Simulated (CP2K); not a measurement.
# CH6O2S2Si (SMILES OC[SiH](O)SS), step by step, part 3 of 3

CP2K 2026.2. The steps go on from the part before.

### Step 5. Energy and forces at GFN1-xTB (run 4)

calc.inp

```
&GLOBAL
  PROJECT calc
  RUN_TYPE ENERGY_FORCE
  PRINT_LEVEL MEDIUM
&END GLOBAL

&FORCE_EVAL
  METHOD Quickstep
  &DFT
    CHARGE 0
    MULTIPLICITY 1
    &QS
      METHOD XTB
      EPS_DEFAULT 1.0E-10
      &XTB
        GFN_TYPE 1
        CHECK_ATOMIC_CHARGES F
      &END XTB
    &END QS
    ! isolated system
    &POISSON
      PERIODIC NONE
      POISSON_SOLVER ANALYTIC
    &END POISSON
    &SCF
      SCF_GUESS ATOMIC
      EPS_SCF 1.0E-06
      MAX_SCF 100
      ADDED_MOS 8
      &DIAGONALIZATION
        ALGORITHM STANDARD
      &END DIAGONALIZATION
      &MIXING
        METHOD BROYDEN_MIXING
        ALPHA 0.4
        NBUFFER 8
      &END MIXING
    &END SCF
    &PRINT
      &MOMENTS
        PERIODIC F
        REFERENCE COM
        MAX_MOMENT 1
      &END MOMENTS
      &MO ON
        ENERGIES T
        OCCUPATION_NUMBERS T
        NDIGITS 6
        &EACH
          QS_SCF 0
        &END EACH
        ADD_LAST NUMERIC
      &END MO
      &HIRSHFELD OFF
      &END HIRSHFELD
    &END PRINT
  &END DFT
  ! structure
  &SUBSYS
    ! vacuum box
    &CELL
      ABC [angstrom] 12.4 11.1 12.2
      PERIODIC NONE
    &END CELL
    &COORD
      UNIT bohr
      O      7.9285349    11.7531611     9.4693779
      C      9.5457493     9.5486822     9.6907650
      Si    12.4860460    10.2849384    11.8935980
      O     11.7268807     8.3389419    14.3673080
      S     12.4601360    13.9363598    13.2933408
      S     13.9030741    13.0997232     8.3170418
      H      8.8472366    13.1255860    10.2865352
      H     10.0400431     8.9412694     7.7502619
      H      8.3518525     8.0036156    10.4364868
      H     14.7219851     8.7884983    11.3511766
      H     10.5916182     8.2873448    15.7542555
      H     16.2230550    13.5743109     9.1581589
    &END COORD
    &TOPOLOGY
      &CENTER_COORDINATES
      &END CENTER_COORDINATES
    &END TOPOLOGY
  &END SUBSYS
  ! extra output
  &PRINT
    &FORCES ON
    &END FORCES
  &END PRINT
&END FORCE_EVAL
```

Started as:

```bash
$ OMP_NUM_THREADS=1 cp2k.psmp calc.inp > calc.out
```

Log:

```text
CP2K| version string:                                       CP2K version 2026.2
 CP2K| Input file name                                                  calc.inp

 GLOBAL| Basis set file name                                           BASIS_SET
 GLOBAL| Potential file name                                           POTENTIAL
 GLOBAL| Coordinate file name                                      __STD_INPUT__
 GLOBAL| Method name                                                        CP2K
 GLOBAL| Project name                                                       calc
 GLOBAL| Run type                                                   ENERGY_FORCE
 GLOBAL| FFT library                                                       FFTW3
 GLOBAL| Diagonalization library                                       ScaLAPACK
 GLOBAL| Global print level                                               MEDIUM
 GLOBAL| Total number of message passing processes                             1
 GLOBAL| Number of threads for this process                                    1
 GLOBAL| CPU model name            Intel(R) Xeon(R) Platinum 8375C CPU @ 2.90GHz

 CELL| Volume [angstrom^3]:                                          1679.208000
 CELL| Vector a [angstrom]:      12.400     0.000     0.000   |a| =    12.400000
 CELL| Vector b [angstrom]:       0.000    11.100     0.000   |b| =    11.100000
 CELL| Vector c [angstrom]:       0.000     0.000    12.200   |c| =    12.200000
 CELL| Angle (b,c), alpha [degree]:                                    90.000000
 CELL| Angle (a,c), beta  [degree]:                                    90.000000
 CELL| Angle (a,b), gamma [degree]:                                    90.000000
 CELL| Numerically orthorhombic:                                             YES
 CELL| Periodicity                                                          NONE

 GENERATE|  Preliminary Number of Bonds generated:                             0
 GENERATE|  Achieved consistency in connectivity generation.

 xTB| Parameter file                                             xTB1_parameters
 xTB| Basis expansion STO-NG                                                   6
 xTB| Basis expansion STO-NG for Hydrogen                                      4
 xTB| Repulsive pair potential accuracy                               0.1000E-09
 xTB| Repulsive enhancement factor                                      0.000000
 xTB| Halogen interaction potential                                            T
 xTB| Halogen interaction potential cutoff radius                         20.000
 xTB| Nonbonded interactions                                                   F
 xTB| vdW potential type:                                              DFTD3(BJ)
 xTB| D3 Dispersion: Parameter                                         dftd3.dat
 xTB| Huckel constants ks kp kd                        1.850     2.250     2.000
 xTB| Huckel constants ksp k2sh                                  2.080     2.850
 xTB| Mataga-Nishimoto exponent                                            2.000
 xTB| Repulsion potential exponent                                         1.500
 xTB| Coordination number scaling kcn(s) kcn(p) kc     0.006    -0.003    -0.005
 xTB| Electronegativity scaling                                           -0.007
 xTB| Halogen potential scaling kxr kx2                          1.300     0.440
 xTB| SCC mixer:                                                       AUTO
 xTB| tblite accuracy:                                                 1.000E+00
 xTB| tblite SCC mixer damping:                                            0.400
 xTB| tblite SCC mixer iterations:                                           250
 xTB| tblite SCC mixer memory:                                               250
 xTB| tblite SCC mixer solver:                                         GVD
 xTB| tblite SCC mixer omega0:                                         1.000E-02
 xTB| tblite SCC mixer min weight:                                     1.000E+00
 xTB| tblite SCC mixer max weight:                                     1.000E+05
 xTB| tblite SCC mixer weight factor:                                  1.000E-02

 vdW POTENTIAL|                                                   Pair Potential
 vdW POTENTIAL|          DFT-D3 (Version 3.1)
 vdW POTENTIAL|          Potential Form: S. Grimme et al, JCP 132: 154104 (2010)
 vdW POTENTIAL|          BJ Damping: S. Grimme et al, JCC 32: 1456 (2011)
 vdW POTENTIAL|          Cutoff Radius [Bohr]:                             15.00
 vdW POTENTIAL|          s6 Scaling Factor:                               1.0000
 vdW POTENTIAL|          a1 Damping Factor:                               0.6300
 vdW POTENTIAL|          s8 Scaling Factor:                               2.4000
 vdW POTENTIAL|          a2 Damping Factor:                               5.0000
 vdW POTENTIAL|          Cutoff for CN calculation:                   0.1000E-05

 ATOMIC KIND INFORMATION

  1. Atomic kind: O                                     Number of atoms:       2

     Orbital Basis Set                                             Oxygen_STO-6G

       Number of orbital shell sets:                                           2
       Number of orbital shells:                                               2
       Number of primitive Cartesian functions:                               12
       Number of Cartesian basis functions:                                    4
       Number of spherical basis functions:                                    4
       Norm type:                                                              2

[... 131 lines left out ...]
  Step     Update method      Time    Convergence         Total energy    Change
[... 50 lines left out ...]
    50 Broy./Diag. 0.40E+00    0.0     1.66567315       -16.8301288161 -3.21E+00
    51 Broy./Diag. 0.40E+00    0.0     1.42845899       -19.3338029891 -2.50E+00
    52 Broy./Diag. 0.40E+00    0.0     1.88544981       -17.1768095443  2.16E+00
    53 Broy./Diag. 0.40E+00    0.0     0.16756489       -22.8291048882 -5.65E+00
    54 Broy./Diag. 0.40E+00    0.0     1.42869015       -23.2006405868 -3.72E-01
    55 Broy./Diag. 0.40E+00    0.0     0.38066070       -23.4286147127 -2.28E-01
    56 Broy./Diag. 0.40E+00    0.0     0.38766854       -23.3256837213  1.03E-01
    57 Broy./Diag. 0.40E+00    0.0     1.68353349       -23.3597950164 -3.41E-02
    58 Broy./Diag. 0.40E+00    0.0     0.31698806       -22.7269430888  6.33E-01
    59 Broy./Diag. 0.40E+00    0.0     1.49944067       -22.1808865308  5.46E-01
    60 Broy./Diag. 0.40E+00    0.0     1.45440177       -22.5546528872 -3.74E-01
    61 Broy./Diag. 0.40E+00    0.0     1.65028868       -22.6376785825 -8.30E-02
    62 Broy./Diag. 0.40E+00    0.0     1.58865653       -22.4959963308  1.42E-01
    63 Broy./Diag. 0.40E+00    0.0     0.45978521       -21.4000966749  1.10E+00
    64 Broy./Diag. 0.40E+00    0.0     0.64743260       -21.2980053695  1.02E-01
    65 Broy./Diag. 0.40E+00    0.0     1.74252596       -20.7764967739  5.22E-01
    66 Broy./Diag. 0.40E+00    0.0     1.85139710       -18.0725730582  2.70E+00
    67 Broy./Diag. 0.40E+00    0.0     1.48449369       -21.9000792928 -3.83E+00
    68 Broy./Diag. 0.40E+00    0.0     1.12648217       -21.4447217425  4.55E-01
    69 Broy./Diag. 0.40E+00    0.0     1.94390614       -22.1553213666 -7.11E-01
    70 Broy./Diag. 0.40E+00    0.0     0.28619289       -17.7265001366  4.43E+00
    71 Broy./Diag. 0.40E+00    0.0     0.44741635       -17.7947315596 -6.82E-02
    72 Broy./Diag. 0.40E+00    0.0     1.86193533       -17.9247154610 -1.30E-01
    73 Broy./Diag. 0.40E+00    0.0     0.16257817       -18.1423280322 -2.18E-01
    74 Broy./Diag. 0.40E+00    0.0     1.83069038       -17.7821749239  3.60E-01
    75 Broy./Diag. 0.40E+00    0.0     0.83372902       -20.4059151929 -2.62E+00
    76 Broy./Diag. 0.40E+00    0.0     0.23463928       -22.3179497315 -1.91E+00
    77 Broy./Diag. 0.40E+00    0.0     1.98882740       -22.3056103919  1.23E-02
    78 Broy./Diag. 0.40E+00    0.0     0.46739241       -18.0697856904  4.24E+00
    79 Broy./Diag. 0.40E+00    0.0     2.01915916       -18.0547448754  1.50E-02
    80 Broy./Diag. 0.40E+00    0.0     0.25337295       -23.2647524060 -5.21E+00
    81 Broy./Diag. 0.40E+00    0.0     0.35340201       -23.0918188706  1.73E-01
    82 Broy./Diag. 0.40E+00    0.0     1.68267368       -22.8992283655  1.93E-01
    83 Broy./Diag. 0.40E+00    0.0     1.96347877       -21.1999653535  1.70E+00
    84 Broy./Diag. 0.40E+00    0.0     1.47179575       -16.5320923544  4.67E+00
    85 Broy./Diag. 0.40E+00    0.0     2.06686279       -16.7745282428 -2.42E-01
    86 Broy./Diag. 0.40E+00    0.0     2.07723004       -10.4348067532  6.34E+00
    87 Broy./Diag. 0.40E+00    0.0     1.90458057       -21.4289970577 -1.10E+01
    88 Broy./Diag. 0.40E+00    0.0     1.63932980       -19.6561919494  1.77E+00
    89 Broy./Diag. 0.40E+00    0.0     2.02920793       -17.4500284265  2.21E+00
    90 Broy./Diag. 0.40E+00    0.0     2.02447674       -19.1669003795 -1.72E+00
    91 Broy./Diag. 0.40E+00    0.0     1.67861142       -20.6135866455 -1.45E+00
    92 Broy./Diag. 0.40E+00    0.0     1.50834899       -21.9292902268 -1.32E+00
    93 Broy./Diag. 0.40E+00    0.0     0.46746303       -21.9739990122 -4.47E-02
    94 Broy./Diag. 0.40E+00    0.0     0.47169824       -21.7081377622  2.66E-01
    95 Broy./Diag. 0.40E+00    0.0     1.97641867       -20.7926862768  9.15E-01
    96 Broy./Diag. 0.40E+00    0.0     0.96985482       -14.8945714159  5.90E+00
    97 Broy./Diag. 0.40E+00    0.0     1.90901020       -15.6453898739 -7.51E-01
    98 Broy./Diag. 0.40E+00    0.0     1.89701850       -20.2926452065 -4.65E+00
    99 Broy./Diag. 0.40E+00    0.0     1.30105530       -15.5705072745  4.72E+00
   100 Broy./Diag. 0.40E+00    0.0     2.10549548       -16.5346143851 -9.64E-01

  Leaving inner SCF loop after reaching   100 steps.

  Core Hamiltonian energy:                                    -17.33367924588248
  Repulsive potential energy:                                   0.12471776303715
  Electronic energy:                                            0.72689248206183
  DFTB3 3rd order energy:                                      -0.04666320044069
  Dispersion energy:                                           -0.00588218391721
  Correction for halogen bonding:                               0.00000000000000

  Total energy:                                               -16.53461438514140

 *******************************************************************************
 *   ___                                                                       *
 *  /   \                                                                      *
 * [ABORT]                                                                     *
 *  \___/     SCF run NOT converged. To continue the calculation regardless,   *
 *    |             please set the keyword IGNORE_CONVERGENCE_FAILURE.         *
 *  O/|                                                                        *
 * /| |                                                                        *
 * / \                                                            qs_scf.F:702 *
 *******************************************************************************

 ===== Routine Calling Stack =====

            4 scf_env_do_scf
            3 qs_energies
            2 qs_forces
            1 CP2K
```

Run time: 1.1 s. Hardware: 1 thread of Intel Xeon Platinum 8375C at 2.90GHz (Ice Lake), shared host; peak memory 0.19 GiB.

No converged result was reached.

### Step 6. Results

What follows sums up all 3 parts.

```
                                                              quantity                      value
                              run 1, GFN1-xTB: total energy at the end               -24.11571 Eh
            run 1, GFN1-xTB: dipole moment (from atomic charges alone)                     2.40 D
                                    run 1, GFN1-xTB: dispersion energy              -15.11 kJ/mol
                                    doublet anion, run 2: total energy               -24.24081 Eh
              doublet anion, run 2: HOMO energy (highest over α and β)                    0.06 eV
                               doublet anion, run 2: dispersion energy              -15.11 kJ/mol
                        doublet anion, run 2: largest force on an atom                 6.096 eV/Å
                         doublet anion, run 3: total energy at the end               -24.31474 Eh
                               doublet anion, run 3: dispersion energy              -15.44 kJ/mol
                                                       run 4, GFN1-xTB  no result (not converged)
adiabatic electron affinity (to the doublet anion, no zero-point term)                   5.416 eV
```

xTB total energies overstate such differences by several eV unless an empirical shift is taken off; none is applied here. The adiabatic electron affinity (to the doublet anion, no zero-point term) is 5.42 eV (125 kcal/mol). The second species lost a bond as it relaxed, so this leads to another structure. The dipole (run 1, GFN1-xTB) comes from point charges on the atoms alone, without atomic dipoles, so it is partial. The optimisation (run 1, GFN1-xTB) took 27 steps and changed the energy by -0.967 eV. The HOMO (doublet anion, run 2) lies at positive energy, 0.06 eV: the electron is unbound at this level or held by a compact basis; values depend on the basis. 1 of the 4 runs did not end normally.
